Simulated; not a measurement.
Debugging the interaction energy of a dimer with the counterpoise correction of BrH (unnamed code's Python interface).

`dimer_brh.py`
```python
import dft as az
import numpy as np

FIRST = [
    ('Br', (-0.5949, 0.215, -0.3008)),
    ('H', (0.5949, -0.215, 0.3008)),
]
SECOND = [
    ('Br', (-3.0113, -0.7565, -1.744)),
    ('H', (-3.973, -1.5308, -2.4059)),
]

def energy(atoms, ghosts=()):
    molecule = az.Crystal.molecule()
    for symbol, xyz in atoms:
        molecule = molecule.atom(symbol, xyz)
    calc = (
        molecule.calculation()
        .basis(gaussian='def2-SVP')
        .correlation('MP2')
        .correlation('qcisd')
    )
    deck = calc.input()
    if ghosts:
        deck = deck.set(az.key.basis.gaussian.ghost_atoms, [{'symbol': s, 'position_ang': list(xyz)} for s, xyz in ghosts])
    return az.Session.from_dict(deck).plan().execute().report['free_energy_ev']

direction = np.array([-0.8275, -0.271, -0.4917])
print('shift (A)   counterpoise-corrected interaction (kJ/mol)')
for shift in (-0.3, 0.0, 0.4, 1.0, 2.0):
    moved = [(s, tuple(np.round(np.array(xyz) + shift * direction, 4))) for s, xyz in SECOND]
    gain = energy(FIRST + moved) - energy(FIRST, moved) - energy(moved, FIRST)
    print(f'{shift:8.2f} {96.485332 * gain:14.3f}')
```

```console
$ python dimer_brh.py
shift (A)   counterpoise-corrected interaction (kJ/mol)
Traceback (most recent call last):
  File "dimer_brh.py", line 32, in <module>
    gain = energy(FIRST + moved) - energy(FIRST, moved) - energy(moved, FIRST)
           ~~~~~~^^^^^^^^^^^^^^^
  File "dimer_brh.py", line 21, in energy
    .correlation('qcisd')
     ~~~~~~~~~~~^^^^^^^^^
  ...
dft.errors.InputError: .correlation('qcisd'): not one of mp2, rpa, ccsd, ccsd_t, bccd, bccd_t, ccsdt, ccsdt_q, ccsdt_q_b, ccsdtq, fci, sc_nevpt2, fic_nevpt4_sd, fic_mrcisd_q, fic_mrcisd_q_relaxed  [correlation.method]
$ echo $?
1
```
(Library frames cut from the traceback.)

Why does it end like this?

The fault: the correlation method isn't served. Mended:

```diff
--- before
+++ after
@@ -20,3 +20,2 @@
         .correlation('MP2')
-        .correlation('qcisd')
     )
```

The mended script runs so:

```console
$ python dimer_brh.py
shift (A)   counterpoise-corrected interaction (kJ/mol)
   -0.30         90.407
    0.00         32.762
    0.40          6.997
    1.00          0.091
    2.00         -0.162
```

The dimer is a generated trial pose of unrelaxed monomers, not a minimum, so the figure is no binding energy, and the basis set is small. It ran for 8.1 s on 1 thread of Arm Neoverse V2, with other jobs on the host, peak memory 0.2 GiB.

(Lines on the test bed's own set-up are left out of the output.)
